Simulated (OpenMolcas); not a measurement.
# Ir²⁺ among point charges: CASSCF and CASPT2 levels and susceptibility

How does a field of 8 point charges split the states of Ir²⁺, and what χT follows?

Program: OpenMolcas 26.06. Level of theory: state-averaged CASSCF and CASPT2, spin-orbit coupling by RASSI with atomic mean-field integrals. These are calculated values, not measurements, unless marked.

### Step 1. Starting point

```
Species                           : Ir²⁺ (iridium, Z = 77, 75 electrons)
Basis                             : ANO-RCC-VTZP [8s7p5d3f1g], 84 functions
Scalar Hamiltonian                : DKH2, point nucleus
Inactive shells                   : 1s 2s 2p 3s 3p 3d 4s 4p 4d 4f 5s 5p
Active space                      : 7 electrons in 5 orbitals (5d)
Some configurations of this space : 5d⁷
Orbitals                          : optimised for each spin and parity, averaged over all roots
```

Outer shells as boxes (Hund's rule):

5d7
```
5d [↑↓][↑↓][↑ ][↑ ][↑ ]
```

The ion sits among 8 point charges of -0.6 e arranged as a cube (Oh), 1.94 Å from the ion.

Each step is its own input file, run in one work folder so that later steps find the files of earlier ones. Labels, J, g values, rates, χT and fits are worked out afterwards by a script from the matrices that RASSI stores. The input lists half of the charges; inversion (Group=XYZ) makes the rest.

### Step 2. Basis and integrals

a.inp reads:

```
&GATEWAY
Coord
1

Ir 0.0 0.0 0.0
Basis=ANO-RCC-VTZP
Group=XYZ
NoMove
AngMom=0.0 0.0 0.0
AMFI
XField
4 Angstrom 0
1.120060 1.120060 1.120060 -0.600000
1.120060 1.120060 -1.120060 -0.600000
1.120060 -1.120060 1.120060 -0.600000
1.120060 -1.120060 -1.120060 -0.600000
&SEWARD
```

Command:

```bash
> OMP_NUM_THREADS=1 MOLCAS_MEM=1689 MOLCAS_PROJECT=a pymolcas a.inp > a.log
```

Standard output:

```text
Basis set label: IR.ANO-RCC...8S7P5D3F1G.

      Electronic valence basis set:
      ------------------
      Associated Effective Charge  77.000000 au
      Associated Actual Charge     77.000000 au
      Nuclear Model: Point charge

      Shell  nPrim  nBasis  Cartesian Spherical Contaminant
         s      24       8        X
         p      21       7        X
         d      15       5                 X
         f      11       3                 X
         g       4       1                 X
                  Relativistic Douglas-Kroll-Hess integrals:
                    - DKH order of Hamiltonian: 2
                    - DKH order of Properties : 0
                  Atomic mean-field integrals
```

### Step 3. CASSCF: quartets of even parity, 10 roots

a.inp reads:

```
&RASSCF
FileOrb=start.orb
Symmetry=1
Spin=4
nActEl=7 0 0
Inactive=15 19
Ras2=5 0
CIRoot=10 10 1
SDav=10
CIMx=300
Iter=120 100
PrWF=0.3
OrbListing=Nothing
MaxOrb=0
>>> COPY $Project.JobIph JOB001
```

start.orb holds the contracted functions of the basis, ordered by shell, or the orbitals of the step before.

Standard output, cut to the lines that bear on the results:

```text
[...]
      Number of active orbitals                  5
[...]
      Spin quantum number                      1.5
[...]
      Active orbitals                            5   0
[...]
      Number of CSFs                            10
      Number of root(s) required                10
[...]
      Convergence after 10 iterations
[...]
      Natural orbitals and occupation numbers for root  1
      sym 1:   1.000000   1.000000   2.000000   1.000000   2.000000
      Natural orbitals and occupation numbers for root  2
      sym 1:   1.469508   1.530492   1.530492   1.000000   1.469508
      Natural orbitals and occupation numbers for root  3
      sym 1:   1.760463   1.239537   1.760463   1.000000   1.239537
::    RASSCF root number  1 Total energy: -17812.44870684
::    RASSCF root number  2 Total energy: -17812.42680907
::    RASSCF root number  3 Total energy: -17812.42680907
[...]
::    RASSCF root number  7 Total energy: -17812.41056449
::    RASSCF root number  8 Total energy: -17812.36429864
::    RASSCF root number  9 Total energy: -17812.36429864
::    RASSCF root number 10 Total energy: -17812.36429864
```

### Step 4. Reference wave functions, doublets of even parity, 40 roots

a.inp reads:

```
&RASSCF
FileOrb=start.orb
Symmetry=1
Spin=2
nActEl=7 0 0
Inactive=15 19
Ras2=5 0
CIRoot=40 40 1
SDav=40
CIMx=300
Iter=120 100
PrWF=0.3
OrbListing=Nothing
MaxOrb=0
>>> COPY $Project.JobIph JOB002
```

Command:

```bash
> OMP_NUM_THREADS=1 MOLCAS_MEM=1689 MOLCAS_PROJECT=a pymolcas a.inp > a.log
```

Standard output, cut to the lines that bear on the results:

```text
[...]
      Number of active orbitals                  5
[...]
      Spin quantum number                      0.5
[...]
      Active orbitals                            5   0
[...]
      Number of CSFs                            40
      Number of root(s) required                40
[...]
      Convergence after  7 iterations
[...]
      Natural orbitals and occupation numbers for root  1
      sym 1:   1.039648   1.002260   1.920329   1.085271   1.952493
      Natural orbitals and occupation numbers for root  2
      sym 1:   1.082526   1.045137   1.952493   0.999515   1.920329
      Natural orbitals and occupation numbers for root  3
      sym 1:   1.052203   1.106649   1.889083   1.032158   1.919906
::    RASSCF root number  1 Total energy: -17812.37908193
::    RASSCF root number  2 Total energy: -17812.37908193
::    RASSCF root number  3 Total energy: -17812.37519299
[...]
::    RASSCF root number 27 Total energy: -17812.31346398
::    RASSCF root number 28 Total energy: -17812.31346398
::    RASSCF root number 29 Total energy: -17812.28999486
::    RASSCF root number 30 Total energy: -17812.28925818
```

### Step 5. State interaction with spin-orbit coupling

a.inp reads:

```
&RASSI
NrOfJobIphs=2 10 40
1 2 3 4 5 6 7 8 9 10
1 2 3 4 5 6 7 8 9 10 11 12 13 14 15 16 17 18 19 20 21 22 23 24 25 26 27
28 29 30 31 32 33 34 35 36 37 38 39 40
IphNames
JOB001
JOB002
EJob
SpinOrbit
DIPRint=1.0
SOCoupling=1000.0
Subsets=2
Property=9
'ANGMOM' 1 'ANGMOM' 2 'ANGMOM' 3 'MLTPL  1' 1 'MLTPL  1' 2 'MLTPL  1' 3
'AMFI' 1 'AMFI' 2 'AMFI' 3
SOProperty=3
'ANGMOM' 1 'ANGMOM' 2 'ANGMOM' 3
```

Command:

```bash
> OMP_NUM_THREADS=1 MOLCAS_MEM=1689 MOLCAS_PROJECT=a pymolcas a.inp > a.log
```

Standard output, cut to the lines that bear on the results:

```text
SPIN-FREE ENERGIES:
  (Shifted by EMIN (a.u.) =     -17812.4487068401)
 SF State       Relative EMIN(au)   Rel lowest level(eV)    D:o, cm**(-1)      L_eff
     1             0.0000000000        0.0000000000              0.0000         3.0
     2             0.0218977737        0.5958687770           4806.0058         3.0
     3             0.0218977737        0.5958687770           4806.0058         3.0
     4             0.0218977737        0.5958687770           4806.0058         3.0
     5             0.0381423493        1.0379061984           8371.2780         2.9
     6             0.0381423493        1.0379061984           8371.2780         2.9
     7             0.0381423493        1.0379061984           8371.2780         2.9
    11             0.0696249088        1.8945902862          15280.9012         4.0
    12             0.0696249088        1.8945902862          15280.9012         4.0
    13             0.0735138512        2.0004137991          16134.4254         4.1
[...]
Eigenvalues of complex Hamiltonian:
   -----------------------------------
  (Shifted by EMIN (a.u.) =     -17812.4487068401)
 SO State       Relative EMIN(au)   Rel lowest level(eV)    D:o, cm**(-1)     J-value
     1            -0.0235646575        0.0000000002              0.0000         3.4
     2            -0.0235646576        0.0000000000              0.0000         3.6
     3            -0.0235646575        0.0000000002              0.0000         3.4
     4            -0.0235646576        0.0000000000              0.0000         3.5
     5            -0.0099917776        0.3693368792           2978.9028         3.0
     6            -0.0099917776        0.3693368792           2978.9028         3.0
     7            -0.0099917776        0.3693368788           2978.9028         4.0
     8            -0.0099917776        0.3693368788           2978.9028         4.0
     9            -0.0049581722        0.5063082594           4083.6515         3.5
    10            -0.0049581722        0.5063082594           4083.6515         3.5
    11             0.0185139183        1.1450163804           9235.1799         2.4
[...]
```

These steps took 7.9 s in all on 1 thread of Intel Xeon 6975P-C (Granite Rapids), shared host.

States without spin-orbit coupling:

| state | degeneracy | E (cm-1) | free-ion L (%) |
| --- | --- | --- | --- |
| 4A2 | 1 | 0 | F (100) |
| 4T2 | 3 | 4806 | F (100) |
| 4T1 | 3 | 8371 | F (96) |
| 2E | 2 | 15281 | G (74) |
| 2T1 | 3 | 16134 | G (66) |
| 2A1 | 1 | 18390 | G (100) |
| 4T1 | 3 | 18525 | P (96) |
| 2T2 | 3 | 18828 | G (84) |
| 2T2 | 3 | 21098 | H (77) |
| 2T1 | 3 | 21342 | H (54) |
| 2E | 2 | 23308 | H (55) |
| 2T1 | 3 | 24286 | P (56) |
| 2T1 | 3 | 25852 | H (82) |
| 2T2 | 3 | 26423 | D (68) |
| 2E | 2 | 29682 | D (45) |
| 2A2 | 1 | 34833 | F (100) |
| 2T2 | 3 | 34995 | F (97) |
| 2T1 | 3 | 36444 | F (95) |
| 2E | 2 | 52971 | D (99) |
| 2T2 | 3 | 53438 | D (97) |

With spin-orbit coupling:

```json
{"E (cm-1)": "0.0", "Degeneracy": "4", "Label": "Γ8", "2S+1": "4", "g": ""}
{"E (cm-1)": "2979", "Degeneracy": "4", "Label": "Γ8", "2S+1": "4", "g": ""}
{"E (cm-1)": "4084", "Degeneracy": "2", "Label": "Γ6", "2S+1": "4", "g": "3.95 3.95 3.95"}
{"E (cm-1)": "9235", "Degeneracy": "4", "Label": "Γ8", "2S+1": "4", "g": ""}
{"E (cm-1)": "10097", "Degeneracy": "2", "Label": "Γ7", "2S+1": "4", "g": "3.81 3.81 3.81"}
{"E (cm-1)": "10145", "Degeneracy": "2", "Label": "Γ6", "2S+1": "4", "g": "2.11 2.11 2.11"}
{"E (cm-1)": "12668", "Degeneracy": "4", "Label": "Γ8", "2S+1": "4", "g": ""}
{"E (cm-1)": "13167", "Degeneracy": "2", "Label": "Γ7", "2S+1": "4", "g": "1.97 1.97 1.97"}
{"E (cm-1)": "14275", "Degeneracy": "4", "Label": "Γ8", "2S+1": "4", "g": ""}
{"E (cm-1)": "18039", "Degeneracy": "4", "Label": "Γ8", "2S+1": "2", "g": ""}
{"E (cm-1)": "18183", "Degeneracy": "4", "Label": "Γ8", "2S+1": "2", "g": ""}
{"E (cm-1)": "18209", "Degeneracy": "2", "Label": "Γ6", "2S+1": "2", "g": "3.48 3.48 3.48"}
{"E (cm-1)": "20002", "Degeneracy": "4", "Label": "Γ8", "2S+1": "4", "g": ""}
{"E (cm-1)": "21430", "Degeneracy": "4", "Label": "Γ8", "2S+1": "2", "g": ""}
{"E (cm-1)": "21532", "Degeneracy": "2", "Label": "Γ7", "2S+1": "4", "g": "2.46 2.46 2.46"}
{"E (cm-1)": "23376", "Degeneracy": "2", "Label": "Γ6", "2S+1": "4", "g": "2.07 2.07 2.07"}
{"E (cm-1)": "24022", "Degeneracy": "4", "Label": "Γ8", "2S+1": "2", "g": ""}
{"E (cm-1)": "24921", "Degeneracy": "2", "Label": "Γ7", "2S+1": "2", "g": "3.72 3.72 3.72"}
{"E (cm-1)": "25462", "Degeneracy": "2", "Label": "Γ6", "2S+1": "2", "g": "2.17 2.17 2.17"}
{"E (cm-1)": "26073", "Degeneracy": "4", "Label": "Γ8", "2S+1": "2", "g": ""}
{"E (cm-1)": "26075", "Degeneracy": "2", "Label": "Γ7", "2S+1": "2", "g": "1.94 1.94 1.94"}
{"E (cm-1)": "26794", "Degeneracy": "4", "Label": "Γ8", "2S+1": "2", "g": ""}
{"E (cm-1)": "28283", "Degeneracy": "2", "Label": "Γ6", "2S+1": "2", "g": "2.83 2.83 2.83"}
{"E (cm-1)": "30020", "Degeneracy": "4", "Label": "Γ8", "2S+1": "2", "g": ""}
```

Principal g values are given for doublets only; a zero marks a field direction without first-order Zeeman splitting.

Powder χT (cm³ K/mol): 3.88 at 2 K, 3.88 at 5 K, 3.88 at 10 K, 3.89 at 20 K, 3.90 at 50 K, 3.93 at 100 K, 3.96 at 150 K, 3.98 at 200 K, 4.01 at 250 K, 4.04 at 300 K.

A ligand-field fit to the states below 45000 cm-1 gives 10Dq = -4615 cm-1, B = 819 cm-1 and C = 3325 cm-1 (C/B = 4.06), with a deviation of 132 cm-1.

Orbitals of the lowest block (energies include the constant potential of the surroundings):

| shell | space | energy (hartree) | mean occupation | ⟨r²⟩ (bohr²) |
| --- | --- | --- | --- | --- |
| 1s | inactive | -2805.6086 | 2.000 | 0.000388 |
| 2s | inactive | -496.0558 | 2.000 | 0.00633 |
| 2p | inactive | -432.9239 | 6.000 | 0.00529 |
| 3s | inactive | -117.9659 | 2.000 | 0.0413 |
| 3p | inactive | -99.0607 | 6.000 | 0.0421 |
| 3d | inactive | -77.2416 | 10.000 | 0.0352 |
| 4s | inactive | -25.9398 | 2.000 | 0.203 |
| 4p | inactive | -19.5933 | 6.000 | 0.229 |
| 4d | inactive | -11.4466 | 10.000 | 0.264 |
| 4f | inactive | -2.3846 | 14.000 | 0.343 |
| 5s | inactive | -3.5805 | 2.000 | 1.11 |
| 5p | inactive | -1.8293 | 6.000 | 1.47 |
| 5d | RAS2 |  | 7.000 | 3.08 |

### Step 6. CASPT2: IPEA 0.25, imaginary shift 0.1 (closed shells correlated: 5s 5p)

a.inp reads:

```
>>> COPY JOB001 $Project.JobIph
&CASPT2
Multistate=10 1 2 3 4 5 6 7 8 9 10
NoMult
Frozen=14 16
IPEA=0.25
Imaginary=0.1
MaxIter=60
WThr=0.0 0.3 0.05
PrWF=0.5
NoMix
>>> COPY JOB002 $Project.JobIph
&CASPT2
Multistate=40 1 2 3 4 5 6 7 8 9 10 11 12 13 14 15 16 17 18 19 20 21 22
23 24 25 26 27 28 29 30 31 32 33 34 35 36 37 38 39 40
NoMult
Frozen=14 16
IPEA=0.25
Imaginary=0.1
MaxIter=60
WThr=0.0 0.3 0.05
PrWF=0.5
NoMix
```

Standard output:

```text
Orbital specifications:
      -----------------------

      Symmetry species                           1   2
                                                ag  au
      Frozen orbitals                           14  16
      Inactive orbitals                          1   3
      Active orbitals                            5   0
      Secondary orbitals                        22  23
      Deleted orbitals                           0   0
      Number of basis functions                 42  42
Type of calculation                        SS-CASPT2
      Fock operator                              state-specific
      IPEA shift                                 0.25
      Real shift                                 0.00
      Imaginary shift                            0.10
      The input orbitals will be transformed to quasi-canonical
Reference energy:      -17812.4487068401
      E2 (Non-variational):      -0.3897167912
      Shift correction:          -0.0002094982
      E2 (Variational):          -0.3899262894
      Total energy:          -17812.8386331295
      Residual norm:              0.0000000340
      Reference weight:           0.93006
      Contributions to the CASPT2 correlation energy
      Active & Virtual Only:         -0.1440108988
      One Inactive Excited:          -0.1706823425
      Two Inactive Excited:          -0.0750235499
Reference energy:      -17812.4268090665
      E2 (Non-variational):      -0.3912880172
      Shift correction:          -0.0002357664
      E2 (Variational):          -0.3915237836
      Total energy:          -17812.8183328500
      Residual norm:              0.0000001564
      Reference weight:           0.92871
      Contributions to the CASPT2 correlation energy
      Active & Virtual Only:         -0.1454060116
      One Inactive Excited:          -0.1708357294
      Two Inactive Excited:          -0.0750462762
::    CASPT2 Root  1     Total energy: -17812.83863313
::    CASPT2 Root  2     Total energy: -17812.81833285
::    CASPT2 Root  3     Total energy: -17812.81760689
::    CASPT2 Root  4     Total energy: -17812.81764789
::    CASPT2 Root  5     Total energy: -17812.79986531
::    CASPT2 Root  6     Total energy: -17812.79973858
::    CASPT2 Root  7     Total energy: -17812.80008734
::    CASPT2 Root  8     Total energy: -17812.77037090
::    CASPT2 Root  9     Total energy: -17812.77037324
::    CASPT2 Root 10     Total energy: -17812.77175965
Orbital specifications:
      -----------------------

      Symmetry species                           1   2
                                                ag  au
      Frozen orbitals                           14  16
      Inactive orbitals                          1   3
      Active orbitals                            5   0
      Secondary orbitals                        22  23
      Deleted orbitals                           0   0
      Number of basis functions                 42  42
Type of calculation                        SS-CASPT2
      Fock operator                              state-specific
      IPEA shift                                 0.25
      Real shift                                 0.00
      Imaginary shift                            0.10
      The input orbitals will be transformed to quasi-canonical
Reference energy:      -17812.3790819313
      E2 (Non-variational):      -0.3995940536
      Shift correction:          -0.0002529198
      E2 (Variational):          -0.3998469733
      Total energy:          -17812.7789289046
      Residual norm:              0.0000007370
      Reference weight:           0.92627
      Contributions to the CASPT2 correlation energy
      Active & Virtual Only:         -0.1523171805
      One Inactive Excited:          -0.1711472342
      Two Inactive Excited:          -0.0761296389
Reference energy:      -17812.3790819313
      E2 (Non-variational):      -0.3995086195
      Shift correction:          -0.0002507616
      E2 (Variational):          -0.3997593810
      Total energy:          -17812.7788413123
      Residual norm:              0.0000007367
      Reference weight:           0.92635
      Contributions to the CASPT2 correlation energy
      Active & Virtual Only:         -0.1522826700
      One Inactive Excited:          -0.1710962799
      Two Inactive Excited:          -0.0761296695
::    CASPT2 Root  1     Total energy: -17812.77892890
::    CASPT2 Root  2     Total energy: -17812.77884131
::    CASPT2 Root  3     Total energy: -17812.77550005
::    CASPT2 Root  4     Total energy: -17812.77548187
::    CASPT2 Root  5     Total energy: -17812.77552069
::    CASPT2 Root  6     Total energy: -17812.76478510
::    CASPT2 Root  7     Total energy: -17812.76349827
::    CASPT2 Root  8     Total energy: -17812.76327429
::    CASPT2 Root  9     Total energy: -17812.76324460
::    CASPT2 Root 10     Total energy: -17812.75345255
::    CASPT2 Root 11     Total energy: -17812.75366775
::    CASPT2 Root 12     Total energy: -17812.75369148
::    CASPT2 Root 13     Total energy: -17812.75305411
::    CASPT2 Root 14     Total energy: -17812.75290597
::    CASPT2 Root 15     Total energy: -17812.75281761
::    CASPT2 Root 16     Total energy: -17812.74568739
::    CASPT2 Root 17     Total energy: -17812.74551227
::    CASPT2 Root 18     Total energy: -17812.74192460
::    CASPT2 Root 19     Total energy: -17812.74209093
::    CASPT2 Root 20     Total energy: -17812.74196160
::    CASPT2 Root 21     Total energy: -17812.72903674
::    CASPT2 Root 22     Total energy: -17812.72898769
::    CASPT2 Root 23     Total energy: -17812.72902528
::    CASPT2 Root 24     Total energy: -17812.72899489
::    CASPT2 Root 25     Total energy: -17812.72935626
::    CASPT2 Root 26     Total energy: -17812.72927120
::    CASPT2 Root 27     Total energy: -17812.71134671
::    CASPT2 Root 28     Total energy: -17812.71134566
::    CASPT2 Root 29     Total energy: -17812.70939699
::    CASPT2 Root 30     Total energy: -17812.70774987
```

This run took 6.7 s in all on 1 thread of Intel Xeon 6975P-C (Granite Rapids), shared host.

SS-CASPT2: lowest energy less the reference's lowest, -0.3899 hartree; reference weights 0.917 to 0.930.

States without spin-orbit coupling:

| state | degeneracy | E (cm-1) | free-ion L (%) |
| --- | --- | --- | --- |
| 4A2 | 1 | 0 | F (100) |
| 4T2 | 3 | 4559 | F (100) |
| 4T1 | 3 | 8502 | F (96) |
| 2E | 2 | 13113 | G (74) |
| 2T1 | 3 | 13856 | G (66) |
| 4T1 | 3 | 14880 | P (96) |
| 2A1 | 1 | 16208 | G (100) |
| 2T2 | 3 | 16525 | G (84) |
| 2T2 | 3 | 18662 | H (77) |
| 2T1 | 3 | 18811 | H (54) |
| 2E | 2 | 20418 | H (55) |
| 2T1 | 3 | 21210 | P (56) |
| 2T2 | 3 | 24016 | D (68) |
| 2T1 | 3 | 24058 | H (82) |
| 2E | 2 | 27936 | D (45) |
| 2A2 | 1 | 28364 | F (100) |
| 2T2 | 3 | 28745 | F (97) |
| 2T1 | 3 | 30381 | F (95) |
| 2E | 2 | 44516 | D (99) |
| 2T2 | 3 | 45159 | D (97) |

With spin-orbit coupling:

```
E (cm-1)  Degeneracy  Label  2S+1               g
       0           4     Γ8     4                
    2750           4     Γ8     4                
    3900           2     Γ6     4  3.88 3.88 3.88
    9050           4     Γ8     4                
   10020           2     Γ7     4  3.59 3.59 3.59
   10150           2     Γ6     4  2.09 2.09 2.09
   12210           4     Γ8     4                
   12390           2     Γ7     4  1.82 1.82 1.82
   12690           4     Γ8     4                
   16310           4     Γ8     2                
   16580           2     Γ6     2  3.48 3.48 3.48
   16800           4     Γ8     4                
   17180           4     Γ8     4                
   18650           2     Γ7     4  2.35 2.35 2.35
   19510           4     Γ8     2                
   20350           2     Γ6     4  2.16 2.16 2.16
   21800           4     Γ8     2                
   22820           2     Γ7     2  3.73 3.73 3.73
   23330           2     Γ6     2  2.13 2.13 2.13
   23790           4     Γ8     2                
   23880           2     Γ7     2  2.11 2.11 2.11
   24690           4     Γ8     2                
   26250           2     Γ6     2  2.73 2.73 2.73
   27520           4     Γ8     2
```

Powder χT (cm³ K/mol): 3.85 at 2 K, 3.86 at 5 K, 3.86 at 10 K, 3.86 at 20 K, 3.88 at 50 K, 3.91 at 100 K, 3.94 at 150 K, 3.97 at 200 K, 4.00 at 250 K, 4.03 at 300 K.

### Step 7. The methods side by side

A. CASSCF
B. SS-CASPT2, IPEA 0.25, imaginary shift 0.1 (closed shells correlated: 5s 5p)

| method | ground state | first state of that spin (cm-1) | first gap with spin-orbit (cm-1) | χT at 300 K |
| --- | --- | --- | --- | --- |
| A | 4A2 | 4T2 4806 | 2978.9 | 4.04 |
| B | 4A2 | 4T2 4559 | 2754.9 | 4.03 |

### Step 8. What came out

| quantity | value |
| --- | --- |
| method | SS-CASPT2, IPEA 0.25, imaginary shift 0.1 (closed shells correlated: 5s 5p) |
| spin-free ground state | 4A2, 1-fold in its orbital part |
| first state of the same spin within the active space | 4T2 at 4560 cm⁻¹ |
| lowest level | 4-fold Γ8 |
| next level | 2754.9 cm⁻¹ |
| χT at 300 K | 4.03 cm³ K/mol |
| effective moment at 300 K | 5.68 μB |

Cost by method:

| method | time of its own steps | time with the reference |
| --- | --- | --- |
| A. CASSCF | 7.9 s | 7.9 s |
| B. SS-CASPT2, IPEA 0.25, imaginary shift 0.1, +5s 5p | 6.7 s | 15 s |

Times are of one thread on a shared host.

What this shows: The spin-free ground state (4A2) comes to 100 % from free-ion F terms and keeps the highest spin of the shell. χT at 300 K is 4.03, against 1.88 cm³ K/mol for the spin alone, so orbital moment adds to it. CASPT2 does not keep the components of a term degenerate, and the means are used. The field of point charges can differ much from that of real complexes. With metal d orbitals alone active, the gaps between spin states are rough; where two lie within a few thousand cm-1, their order is open. Point charges carry no covalency, so the field is a model and not that of real ligands.
